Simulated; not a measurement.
# As2S: a trial structure relaxed, part 2 of 4

Aim: relax a trial structure of As2S and see where it ends, then test the end with a random kick.

DFT PBE, scalar-relativistic, plane waves, PAW.

## 3. Full relaxation

The input, input.yaml:

```yaml
crystal:
  lattice:
    - [4.63275493, 0.0, 0.0]
    - [0.0, 4.63275493, 0.0]
    - [0.0, 0.0, 3.0518564]
  atoms:
    - { symbol: As, position: [0.0, 0.5, 0.5] }
    - { symbol: As, position: [0.5, 0.0, 0.5] }
    - { symbol: S, position: [0.0, 0.0, 0.0] }
basis:
  ecutwfc: 420
kpoints:
  mp_grid: { grid: [10, 10, 16] }
hamiltonian:
  xc: pbe
scf:
  occupations: { method: gaussian, width: 0.1 }
output:
  forces: true
  stress: true
  eigenvalues: true
  write_density: true
  write_potential: true
  elf: true
  volumetric_format: npy
relax:
  adjacent_minimum: "off"
  f_tol: 0.01
  max_steps: 80
  cell: { stress_tol: 0.05 }
```

The run is started by

```
$ dft run input.yaml --threads 1 --pin off --max-ram 2560MiB --backend cpu --events-out ev --progress --plain --runs-dir out
```

The log of the run:

```text
Warning: RAYON_NUM_THREADS=1 ignored (pool sized by the plan → 1); use --threads N
Engine: dft, x86_64-unknown-linux-gnu
Pseudopotentials: kind: paw
Pseudopotential: As, paw, valence charge 15, recommended cutoff 420 eV (normal), As.paw
Pseudopotential: S, paw, valence charge 6, recommended cutoff 420 eV (normal), S.paw
Functional definition: PBE
  parameter kappa = 0.804
  parameter beta = 0.06672455060314922
  exchange = pbe_x(kappa = kappa, mu = beta*pi^2/3)
  correlation = pbe_c(beta = beta)
Crystal: 3 atoms, lattice volume = 65.500 Å³
Basis set: ecut = 420 eV, 1259 PW (Γ), exchange–correlation on 64×64×48 points (8 copies of the dense FFT grid, shifted against one another)
Bands: 22, of which v1, the nominal top of the filled ones, is band 18 counted from 1 (17 counted from 0)
Symmetry: 16 space group operations
Space group: P4/mmm (ITA 123), of the structure as read, at distance tolerance 4.0e-5 Å
k-points: 189 of 1600
Non-local potential: As, projectors of the file, l = 0: 2, l = 1: 2, l = 2: 3, l = 3: 1
Non-local potential: S, projectors of the file, l = 0: 2, l = 1: 2, l = 2: 2
PAW form: soft (Blöchl's): semilocal exchange-correlation on the pseudo side does not see the compensation charge
PAW one-centre angular grid: As, 590 points (default); XC on 64 Gauss nodes
PAW one-centre angular grid: S, 110 points (default); XC on 64 Gauss nodes
Initial density: superposition of atomic densities (neutral atoms: chi_scale 0, normalization atom), corrected by the library's trained network
Initial wavefunctions: pseudopotential atomic-orbital guess
Functional: x = pbe(κ = 0.804, μ = 0.2195149727645171), c = pbe(β = 0.06672455060314922)
SCF iter   1: F=—  HF=-10612.466883 eV  |F-HF|=—  |Δ(HF+E_count)|=         —  Δρ=2.86e-3  dr2=5.98e-3  ethr=1.77e-3  ⟨swp⟩=5.3  Hψ=18183  notcnv=0
preconditioner: auto → LDOS  [metal: Δε(μ)=0.014 eV  Ē_g=8.273 eV  σ=0.100 eV  W_gap=0.08  n_scr=18 (ndim 8)  ℏωp=18.4 eV  f_vac=0.040  D(μ)=1.77/eV (n_scr^D=10)  β→1.0]
SCF iter   2: F=—  HF=-10612.465250 eV  |F-HF|=—  |Δ(HF+E_count)|=   1.63e-3  Δρ=9.10e-4  dr2=4.35e-4  ethr=1.66e-5  ⟨swp⟩=2.0  Hψ=7167  notcnv=0  defer=2
SCF iter   3: F=—  HF=-10612.465252 eV  |F-HF|=—  |Δ(HF+E_count)|=   2.63e-6  Δρ=1.08e-4  dr2=1.02e-5  ethr=1.21e-6  ⟨swp⟩=2.0  Hψ=5635  notcnv=0  defer=2
SCF iter   4: F=—  HF=-10612.465360 eV  |F-HF|=—  |Δ(HF+E_count)|=   1.07e-4  Δρ=3.13e-5  dr2=8.23e-7  ethr=2.84e-8  ⟨swp⟩=2.0  Hψ=5643  notcnv=0  defer=2
iter 5 did not close the SCF: its close was put off for the readings that it lacked (scf_convergence_deferred on its scf_iter line)
SCF iter   5: F=-10612.465361 eV  HF=-10612.465361 eV  |F-HF|=1.51e-8  |Δ(HF+E_count)|=   9.70e-7  Δρ=6.66e-6  dr2=2.63e-8  ethr=2.28e-9  ⟨swp⟩=2.9  Hψ=7895  notcnv=0  defer=2
SCF iter   6: F=-10612.465361 eV  HF=-10612.465361 eV  |F-HF|=1.17e-8  |Δ(HF+E_count)|=   4.45e-9  Δρ=2.24e-6  dr2=5.41e-9  ethr=7.31e-11  ⟨swp⟩=6.0  Hψ=24838  notcnv=0
SCF 1 converged in 6 iterations: F = -10612.465361 eV  dr2 = 5.41e-9
relax step   1: F+E_penalty+E_count = -10612.46536081 eV  Δ(F+E_penalty+E_count) = +0.000e0 eV  max|allowed force component| = 1.167e-29 eV/Å  Δτ_max = 0.0000 Å  P = -3.910 GPa  Ω = 65.500 Å³  (6 SCF iters, dr2 threshold 1.00e-7 eV, accepted)
Crystal: 3 atoms, lattice volume = 61.202 Å³
Basis set: ecut = 420 eV, 1211 PW (Γ), exchange–correlation on 64×64×48 points (8 copies of the dense FFT grid, shifted against one another)
Initial density: handed on by an earlier stage of this run
Initial wavefunctions: those handed on with the density
iter 1 solved again at ethr=3.09e-5 eV; its pass at ethr=3.10e-3 eV (dr2=1.11e-2 eV) is discarded
SCF iter   1: F=—  HF=-10612.678934 eV  |F-HF|=—  |Δ(HF+E_count)|=         —  Δρ=3.71e-3  dr2=1.13e-2  ethr=3.09e-5  ⟨swp⟩=2.0  Hψ=26347  notcnv=0
preconditioner: auto → LDOS  [metal: Δε(μ)=0.005 eV  Ē_g=8.673 eV  σ=0.100 eV  W_gap=0.03  n_scr=18 (ndim 8)  ℏωp=19.0 eV  f_vac=0.028  D(μ)=1.71/eV (n_scr^D=10)  β→1.0]
SCF iter   2: F=—  HF=-10612.676952 eV  |F-HF|=—  |Δ(HF+E_count)|=   1.98e-3  Δρ=9.73e-4  dr2=5.14e-4  ethr=3.09e-5  ⟨swp⟩=2.0  Hψ=5716  notcnv=0
SCF iter   3: F=—  HF=-10612.676991 eV  |F-HF|=—  |Δ(HF+E_count)|=   3.97e-5  Δρ=3.05e-4  dr2=9.45e-5  ethr=1.43e-6  ⟨swp⟩=2.0  Hψ=7564  notcnv=0
SCF iter   4: F=—  HF=-10612.677034 eV  |F-HF|=—  |Δ(HF+E_count)|=   4.23e-5  Δρ=1.69e-4  dr2=2.05e-5  ethr=2.63e-7  ⟨swp⟩=2.0  Hψ=7551  notcnv=0
SCF iter   5: F=—  HF=-10612.677031 eV  |F-HF|=—  |Δ(HF+E_count)|=   2.85e-6  Δρ=4.39e-5  dr2=1.65e-6  ethr=5.68e-8  ⟨swp⟩=2.5  Hψ=5559  notcnv=0
SCF iter   6: F=-10612.677031 eV  HF=-10612.677031 eV  |F-HF|=1.21e-8  |Δ(HF+E_count)|=   2.33e-7  Δρ=7.54e-6  dr2=5.35e-8  ethr=8.33e-10  ⟨swp⟩=9.7  Hψ=32170  notcnv=0
SCF 2 converged in 6 iterations: F = -10612.677031 eV  dr2 = 5.35e-8
  Residual-converged pass: ⟨swp⟩=1.0  Hψ=4916  notcnv=0  max |occ|·‖R‖ = 7.1e-9 eV (tolerance 1.0e-8 eV)  dr2=5.35e-8  dr2_onsite=9.94e-10  max |Δocc| = 5.3e-11
relax step   2: F+E_penalty+E_count = -10612.67703070 eV  Δ(F+E_penalty+E_count) = -2.117e-1 eV  max|allowed force component| = 9.861e-31 eV/Å  Δτ_max = 0.0000 Å  P = +0.124 GPa  Ω = 61.202 Å³  energy of the carried Pulay correction = +4.888e-4 eV  (6 SCF iters, dr2 threshold 3.00e-7 eV, accepted)
Crystal: 3 atoms, lattice volume = 61.124 Å³
Basis set: ecut = 420 eV, 1195 PW (Γ), exchange–correlation on 64×64×48 points (8 copies of the dense FFT grid, shifted against one another)
iter 1 solved again at ethr=6.93e-6 eV; its pass at ethr=3.10e-3 eV (dr2=2.50e-3 eV) is discarded
SCF iter   1: F=—  HF=-10612.709466 eV  |F-HF|=—  |Δ(HF+E_count)|=         —  Δρ=1.97e-3  dr2=2.70e-3  ethr=6.93e-6  ⟨swp⟩=2.1  Hψ=26892  notcnv=0
preconditioner: auto → LDOS  [metal: Δε(μ)=0.011 eV  Ē_g=8.704 eV  σ=0.100 eV  W_gap=0.06  n_scr=18 (ndim 8)  ℏωp=19.0 eV  f_vac=0.032  D(μ)=1.65/eV (n_scr^D=10)  β→1.0]
SCF iter   2: F=—  HF=-10612.708854 eV  |F-HF|=—  |Δ(HF+E_count)|=   6.12e-4  Δρ=4.54e-4  dr2=8.79e-5  ethr=6.93e-6  ⟨swp⟩=2.0  Hψ=5560  notcnv=0
SCF iter   3: F=—  HF=-10612.708957 eV  |F-HF|=—  |Δ(HF+E_count)|=   1.02e-4  Δρ=9.54e-5  dr2=8.51e-6  ethr=2.44e-7  ⟨swp⟩=2.0  Hψ=7569  notcnv=0
SCF iter   4: F=—  HF=-10612.708956 eV  |F-HF|=—  |Δ(HF+E_count)|=   6.07e-7  Δρ=3.73e-5  dr2=7.03e-7  ethr=2.36e-8  ⟨swp⟩=2.0  Hψ=7584  notcnv=0
SCF iter   5: F=-10612.708955 eV  HF=-10612.708955 eV  |F-HF|=1.22e-8  |Δ(HF+E_count)|=   9.56e-7  Δρ=9.48e-6  dr2=6.41e-8  ethr=8.33e-10  ⟨swp⟩=10.5  Hψ=38629  notcnv=0
SCF 3 converged in 5 iterations: F = -10612.708955 eV  dr2 = 6.41e-8
relax step   3: F+E_penalty+E_count = -10612.70895510 eV  Δ(F+E_penalty+E_count) = -3.192e-2 eV  max|allowed force component| = 7.231e-31 eV/Å  Δτ_max = 0.0000 Å  P = +0.539 GPa  Ω = 61.124 Å³  energy of the carried Pulay correction = +5.052e-4 eV  (5 SCF iters, dr2 threshold 3.00e-7 eV, accepted)
[... from here on, the SCF cycles and remarks between the steps are left out ...]
relax step   4: F+E_penalty+E_count = -10612.72031991 eV  Δ(F+E_penalty+E_count) = -1.136e-2 eV  max|allowed force component| = 9.532e-31 eV/Å  Δτ_max = 0.0000 Å  P = +0.068 GPa  Ω = 61.800 Å³  energy of the carried Pulay correction = +4.323e-4 eV  (4 SCF iters, dr2 threshold 3.00e-7 eV, accepted)
relax step   5: F+E_penalty+E_count = -10612.74382090 eV  Δ(F+E_penalty+E_count) = -2.350e-2 eV  max|allowed force component| = 1.282e-30 eV/Å  Δτ_max = 0.0000 Å  P = +0.280 GPa  Ω = 61.991 Å³  energy of the carried Pulay correction = +4.166e-4 eV  (5 SCF iters, dr2 threshold 3.00e-7 eV, accepted)
relax step   6: F+E_penalty+E_count = -10612.78939845 eV  Δ(F+E_penalty+E_count) = -4.558e-2 eV  max|allowed force component| = 1.315e-31 eV/Å  Δτ_max = 0.0000 Å  P = +0.410 GPa  Ω = 62.193 Å³  energy of the carried Pulay correction = +4.045e-4 eV  (5 SCF iters, dr2 threshold 3.00e-7 eV, accepted)
relax step   7: F+E_penalty+E_count = -10612.83043380 eV  Δ(F+E_penalty+E_count) = -4.104e-2 eV  max|allowed force component| = 5.916e-31 eV/Å  Δτ_max = 0.0000 Å  P = +0.031 GPa  Ω = 62.498 Å³  energy of the carried Pulay correction = +3.806e-4 eV  (5 SCF iters, dr2 threshold 3.00e-7 eV, accepted)
relax step   8: F+E_penalty+E_count = -10612.87572929 eV  Δ(F+E_penalty+E_count) = -4.530e-2 eV  max|allowed force component| = 2.958e-31 eV/Å  Δτ_max = 0.0000 Å  P = +0.160 GPa  Ω = 62.152 Å³  energy of the carried Pulay correction = +4.308e-4 eV  (5 SCF iters, dr2 threshold 3.00e-7 eV, accepted)
relax step   9: F+E_penalty+E_count = -10612.89509718 eV  Δ(F+E_penalty+E_count) = -1.937e-2 eV  max|allowed force component| = 1.315e-30 eV/Å  Δτ_max = 0.0000 Å  P = +0.009 GPa  Ω = 61.747 Å³  energy of the carried Pulay correction = +4.882e-4 eV  (5 SCF iters, dr2 threshold 3.00e-7 eV, accepted)
relax step  10: F+E_penalty+E_count = -10612.89524177 eV  Δ(F+E_penalty+E_count) = -1.446e-4 eV  max|allowed force component| = 1.578e-30 eV/Å  Δτ_max = 0.0000 Å  P = +0.006 GPa  Ω = 61.805 Å³  energy of the carried Pulay correction = +4.807e-4 eV  (4 SCF iters, dr2 threshold 1.05e-7 eV, accepted)
relax step  11: F+E_penalty+E_count = -10612.89525229 eV  Δ(F+E_penalty+E_count) = -1.052e-5 eV  max|allowed force component| = 4.437e-31 eV/Å  Δτ_max = 0.0000 Å  P = +0.002 GPa  Ω = 61.798 Å³  energy of the carried Pulay correction = +4.816e-4 eV  (4 SCF iters, dr2 threshold 8.42e-9 eV, accepted)
relax step  12: F+E_penalty+E_count = -10612.97907616 eV  Δ(F+E_penalty+E_count) = -8.382e-2 eV  max|allowed force component| = 4.602e-31 eV/Å  Δτ_max = 0.0000 Å  P = +1.528 GPa  Ω = 61.798 Å³  stress off target by 4.29e0 GPa  SCF on the basis re-selected at this cell (its energy is not comparable with the rows above)  (7 SCF iters)
relax step  13: F+E_penalty+E_count = -10613.01315665 eV  Δ(F+E_penalty+E_count) = -3.408e-2 eV  max|allowed force component| = 2.564e-30 eV/Å  Δτ_max = 0.0000 Å  P = +1.015 GPa  Ω = 62.289 Å³  energy of the carried Pulay correction = -6.332e-5 eV  (5 SCF iters, dr2 threshold 3.00e-7 eV, accepted)
relax step  14: F+E_penalty+E_count = -10613.02251773 eV  Δ(F+E_penalty+E_count) = -9.361e-3 eV  max|allowed force component| = 4.930e-31 eV/Å  Δτ_max = 0.0000 Å  P = -0.783 GPa  Ω = 64.014 Å³  energy of the carried Pulay correction = -2.594e-4 eV  (5 SCF iters, dr2 threshold 3.00e-7 eV, accepted)
relax step  15: F+E_penalty+E_count = -10613.02437389 eV  Δ(F+E_penalty+E_count) = -1.856e-3 eV  max|allowed force component| = 4.602e-30 eV/Å  Δτ_max = 0.0000 Å  P = +0.085 GPa  Ω = 63.211 Å³  energy of the carried Pulay correction = -1.723e-4 eV  (4 SCF iters, dr2 threshold 3.00e-7 eV, accepted)
relax step  16: F+E_penalty+E_count = -10613.02440854 eV  Δ(F+E_penalty+E_count) = -3.465e-5 eV  max|allowed force component| = 1.643e-31 eV/Å  Δτ_max = 0.0000 Å  P = -0.006 GPa  Ω = 63.286 Å³  energy of the carried Pulay correction = -1.801e-4 eV  (4 SCF iters, dr2 threshold 4.00e-8 eV, accepted)
Basis set: ecut = 420 eV, 1263 PW (Γ), exchange–correlation on 54×54×60 points (8 copies of the dense FFT grid, shifted against one another)
iter 1 solved again at ethr=3.30e-8 eV; its pass at ethr=3.10e-3 eV (dr2=1.19e-5 eV) is discarded
SCF iter   1: F=—  HF=-10613.024521 eV  |F-HF|=—  |Δ(HF+E_count)|=         —  Δρ=4.72e-5  dr2=8.54e-8  ethr=3.30e-8  ⟨swp⟩=3.2  Hψ=28836  notcnv=0
SCF iter   2: F=—  HF=-10613.024689 eV  |F-HF|=—  |Δ(HF+E_count)|=   1.68e-4  Δρ=4.55e-6  dr2=1.20e-8  ethr=2.37e-10  ⟨swp⟩=2.0  Hψ=7597  notcnv=0
SCF iter   3: F=—  HF=-10613.024689 eV  |F-HF|=—  |Δ(HF+E_count)|=   4.92e-8  Δρ=2.28e-6  dr2=1.15e-9  ethr=3.34e-11  ⟨swp⟩=2.0  Hψ=7591  notcnv=0
SCF iter   4: F=—  HF=-10613.024689 eV  |F-HF|=—  |Δ(HF+E_count)|=   1.72e-8  Δρ=4.65e-7  dr2=4.07e-11  ethr=3.19e-12  ⟨swp⟩=2.0  Hψ=7582  notcnv=0
SCF iter   5: F=-10613.024689 eV  HF=-10613.024689 eV  |F-HF|=7.28e-12  |Δ(HF+E_count)|=  7.33e-10  Δρ=5.58e-8  dr2=9.13e-13  ethr=1.00e-12  ⟨swp⟩=5.5  Hψ=18922  notcnv=0
SCF 17 converged in 5 iterations: F = -10613.024689 eV  dr2 = 9.13e-13
relax step  17: F+E_penalty+E_count = -10613.02468877 eV  Δ(F+E_penalty+E_count) = -2.802e-4 eV  max|allowed force component| = 3.287e-31 eV/Å  Δτ_max = 0.0000 Å  P = -0.000 GPa  Ω = 63.286 Å³  stress off target by 1.87e-2 GPa  SCF on the basis re-selected at this cell (its energy is not comparable with the rows above)  (5 SCF iters)
basis re-selected at this cell: Δ(F+E_penalty+E_count) = -2.802e-4 eV, ΔP = +0.005 GPa vs the last step (what re-selecting the basis moved, of the pressure what is left beyond the Pulay correction that the steps carried, after the strain that the cell walked since its last selection, with what the two solves' SCF thresholds leave and, on support functions, any second-order correction that the steps lacked; it is no measure of the basis error at this ecutwfc). The dense FFT grid was sized anew with the basis: this SCF ran on 27×27×30 points, the steps before it on 27×27×27, so part of this shift can come from that change (see relax.cell in the input reference). This SCF's stress stands 1.87e-2 GPa from its target on what of the cell is left free (relax.cell.stress_tol is 5.00e-2 GPa) and its largest allowed force component is 3.29e-31 eV/Å (relax.f_tol is 1.00e-2 eV/Å): within both
SCF converged after 5 iterations
Free energy (F): -10613.024689 eV
Harris-Foulkes:  -10613.024689 eV  (|F-HF|=7.28e-12)
Internal energy: -10613.016567 eV  (E = F + TS)
E sigma→0 (E₀):  -10613.020628 eV
Entropy (-TS):   -0.008121 eV (-2.707 meV/atom)
Fermi energy:    9.100470 eV
--- Per-component energies (eV) ---
  E_band       = -496.581815
  E_kinetic    = 307.711002
  E_local      = -3865.470884  (includes V_loc(G=0)·N_el)
  E_nonlocal   = -1312.711845
  E_hartree    = 2077.580150
  E_xc         = -254.170644
  E_vxc        = -243.954633  (∫ρ·V_xc dr)
  E_paw        = -4268.289546  (= ΣΔE_a)
  E_vpaw       = 462.684183  (= ΣTr[D̂ρ^β])
  E_aug_tail   = 0.000014  (compensation charges beyond the density's cutoff)
  E_ewald      = -3297.664814
  E_smearing   = -0.008121  (= −TS)
  E_closure    = 0.000000  (closes the sum)
  Σ components = -10613.024689   (vs F -10613.024689, Δ=0.00e0)
--- Forces (eV/Å), atoms counted from 1 ---
  atom   1  As    -0.00000000     0.00000000     0.00000000
  atom   2  As    -0.00000000     0.00000000     0.00000000
  atom   3  S     -0.00000000    -0.00000000     0.00000000
  max |Σ_I F_I| component: 9.37e-31 eV/Å
--- Stress (GPa, compression-positive) ---
       -0.009936       0.000000      -0.000000
        0.000000      -0.009936       0.000000
       -0.000000       0.000000       0.018742
  P = ⅓ Tr σ = -0.0004 GPa (-0.004 kbar)
--- Band table (eV; the first three rows and the last of 189) ---
  k-point 0: bands = ["-27.1834", "-27.1554", "-27.1554", "-27.1514", "-27.1372", "-27.1110", "-27.1110", "-27.1050", "-27.0540", "-27.0256", "-6.1112", "-1.2569", "1.7726", "3.5548", "4.5071", "4.5071", "9.1746", "9.1746", "11.1986", "11.3886", "11.7316", "14.1085"]
  k-point 1: bands = ["-27.1834", "-27.1554", "-27.1554", "-27.1514", "-27.1372", "-27.1110", "-27.1110", "-27.1050", "-27.0540", "-27.0256", "-6.0840", "-1.3640", "1.7815", "3.6743", "4.5335", "4.5335", "9.0988", "9.0988", "11.1002", "11.4596", "11.5889", "14.0508"]
  k-point 2: bands = ["-27.1834", "-27.1554", "-27.1554", "-27.1514", "-27.1371", "-27.1110", "-27.1110", "-27.1050", "-27.0540", "-27.0256", "-6.0025", "-1.6538", "1.8069", "4.0009", "4.6124", "4.6124", "8.8836", "8.8836", "10.8413", "11.2070", "11.6731", "13.9315"]
  k-point 188: bands = ["-27.1720", "-27.1720", "-27.1676", "-27.1382", "-27.1286", "-27.1008", "-27.0862", "-27.0862", "-27.0670", "-27.0670", "-3.3955", "-1.3135", "-1.3135", "1.4671", "3.6623", "4.0394", "4.0394", "11.0514", "11.7155", "12.8653", "12.8653", "15.8639"]
--- Relaxed structure (15 steps of the walk, 15 accepted, 2 SCFs on fresh bases) ---
  F+E_penalty+E_count = -10613.02468877 eV   max|allowed force component| = 3.287e-31 eV/Å   (the final SCF, on the basis selected at the relaxed cell)
  cell:  # Å, volume = 63.2861 Å³
    - [3.8726228036219776, -6.308272175072893e-33, 2.999184627815931e-32]
    - [-6.308272175072893e-33, 3.8726228036219776, 1.715407345853155e-32]
    - [2.048633999383745e-32, 1.1300353604176003e-32, 4.219857295621559]
  atoms:
    - { symbol: As, position: [-1.6329938222294995e-33, 0.5, 0.5] }
    - { symbol: As, position: [0.5, -1.0805920613342966e-35, 0.5] }
    - { symbol: S, position: [3.268626503485867e-33, 7.006618172928734e-36, -1.7653787515260607e-36] }
```

Run time: 78 s. Hardware: 1 thread of AMD EPYC 9R45 (Zen 5), shared host; peak memory 0.58 GiB.

The steps of the relaxation:

| step | E - E(step 1) (eV/cell) | largest force component (eV/Å) | pressure (GPa) | volume (Å³) |
| --- | --- | --- | --- | --- |
| 1 | 0.0000 | 0.0000 | -3.91 | 65.50 |
| 2 | -0.2117 | 0.0000 | 0.12 | 61.20 |
| 3 | -0.2436 | 0.0000 | 0.54 | 61.12 |
| 4 | -0.2550 | 0.0000 | 0.07 | 61.80 |
| 5 | -0.2785 | 0.0000 | 0.28 | 61.99 |
| 6 | -0.3240 | 0.0000 | 0.41 | 62.19 |
| 7 | -0.3651 | 0.0000 | 0.03 | 62.50 |
| 8 | -0.4104 | 0.0000 | 0.16 | 62.15 |
| 9 | -0.4297 | 0.0000 | 0.01 | 61.75 |
| 10 | -0.4299 | 0.0000 | 0.01 | 61.80 |
| 11 | -0.4299 | 0.0000 | 0.00 | 61.80 |
| 12 | -0.5137 | 0.0000 | 1.53 | 61.80 |
| 13 | -0.5478 | 0.0000 | 1.02 | 62.29 |
| 14 | -0.5572 | 0.0000 | -0.78 | 64.01 |
| 15 | -0.5590 | 0.0000 | 0.09 | 63.21 |
| 16 | -0.5590 | 0.0000 | -0.01 | 63.29 |
| 17 | -0.5593 | 0.0000 | 0.00 | 63.29 |

Step 1 is the start. Steps 12, 17 each repeat the geometry before them on a plane-wave basis chosen anew, so the energy can jump there without any move.

|  | before | after | change |
| --- | --- | --- | --- |
| a (Å) | 4.633 | 3.873 | -16.4 % |
| b (Å) | 4.633 | 3.873 | -16.4 % |
| c (Å) | 3.052 | 4.220 | +38.3 % |
| volume (Å³/atom) | 21.83 | 21.10 | -3.4 % |
| shortest distance (Å) | 2.774 | 2.738 | -1.3 % |
| space group (0.01 Å) | P4/mmm | P4/mmm | same |

The run keeps the 16 symmetry operations of the start, so it could not have lowered the symmetry.

Density in a lattice plane of the grid's cell (edges 3.87 and 4.22 Å, at 0.000 of the third edge), which holds As and S.

Ten even steps from '0' (0.01 e/Å³) to '9' (33.81 e/Å³):
```
0000000000000000000000
0000000000000000000000
0000000000000000000000
0000000000000000000000
0000000000000000000000
0000000000000000000000
0000000000000000000000
0000000001232100000000
0000000013575310000000
0000000014797410000000
0000000013575310000000
0000000001232100000000
0000000000000000000000
0000000000000000000000
0000000000000000000000
0000000000000000000000
0000000000000000000000
0000000000000000000000
0000000000000000000000
0000000000000000000000
```
Columns run along the first of these edges and rows up along the second, over one cell in 22 and 20 even steps from the bottom left corner. Atoms in the plane (fractional): As at (0.50, 0.50), S at (0.00, 1.00).

ELF in the same plane.

Ten even steps from '0' (0.02) to '9' (0.86):
```
0158998641000146899851
4589997531101135799985
8899986422222224689998
8888754333444333457888
6665443455666554344566
3333334566777665433333
1112245666666666542211
0011346665434566643110
0012356653232356653210
0012456653353356654210
0012356653232356653210
0011346665434566643110
1112245666666666542211
3333334566777665433333
6665443455666554344566
8888754333444333457888
8899986422222224689998
4589997531101135799985
0158998641000146899851
0048999741000147999840
```
Columns run along the first of these edges and rows up along the second, over one cell in 22 and 20 even steps from the bottom left corner. Atoms in the plane (fractional): As at (0.50, 0.50), S at (0.00, 1.00).

Both are smooth fields of the valence electrons: close to the nuclei they are not physical.

The highest ELF values outside the cores: 0.87 beside S, off the lines to its neighbours, 0.8 Å from S; 0.68 in the shell around As, 0.8 Å from As.

## 4. Variant: dispersion d3bj, occupations.method methfessel_paxton, occupations.width 0.01, chi_scale 0.0

Edit input.yaml of step 3 so:

```diff
@@ -15,12 +15,10 @@
   xc: pbe
+  dispersion: d3bj
 scf:
-  occupations: { method: gaussian, width: 0.1 }
+  occupations: { method: methfessel_paxton, width: 0.01 }
+  initial_density: { chi_scale: 0.0 }
 output:
   forces: true
+  eigenvalues: true
   stress: true
-  eigenvalues: true
-  write_density: true
-  write_potential: true
-  elf: true
-  volumetric_format: npy
 relax:
```

The run is started by

```
$ dft run input.yaml --threads 1 --pin off --max-ram 2560MiB --backend cpu --events-out ev --progress --plain --runs-dir out
```

The log of the run, cut to the lines that bear on the results:

```text
Warning: RAYON_NUM_THREADS=1 ignored (pool sized by the plan → 1); use --threads N
[...]
[... 4 set-up lines as earlier in the session ...]
[...]
Crystal: 3 atoms, lattice volume = 65.500 Å³
[...]
  cell:  # Å, volume = 60.6430 Å³
    - [3.8252943845743954, 2.083389889399074e-32, -5.7549245945513434e-33]
    - [2.083389889399074e-32, 3.8252943845743954, 1.0209440493867971e-32]
    - [-4.665951491336485e-33, 6.725533032162815e-33, 4.144296367398654]
  atoms:
    - { symbol: As, position: [-1.986894164819194e-33, 0.5, 0.49999999999999994] }
    - { symbol: As, position: [0.5, -2.340709912392337e-35, 0.49999999999999994] }
    - { symbol: S, position: [3.98058907515892e-33, 3.318289328649243e-35, 8.97967926412601e-36] }
```

Wall time 96 s (1 thread of AMD EPYC 9R45 (Zen 5), shared host); peak memory 0.56 GiB.

```tsv
run	ending	energy change	pressure (GPa)	gap (eV)	force (eV/Å)	cycles	time
step 3	converged	0	0.0	0.00	0.00	-	78 s
variant	converged	-378.1 meV/atom (σ→0) (offset of the dispersion model)	0.0	0.00	0.00	135	96 s
```

Changing the dispersion term, smearing and start moves the energy by -378.1 meV/atom (σ→0 values), and the final volume goes from 63.29 to 60.64 Å³.

(Part 2 of 4 ends here.)
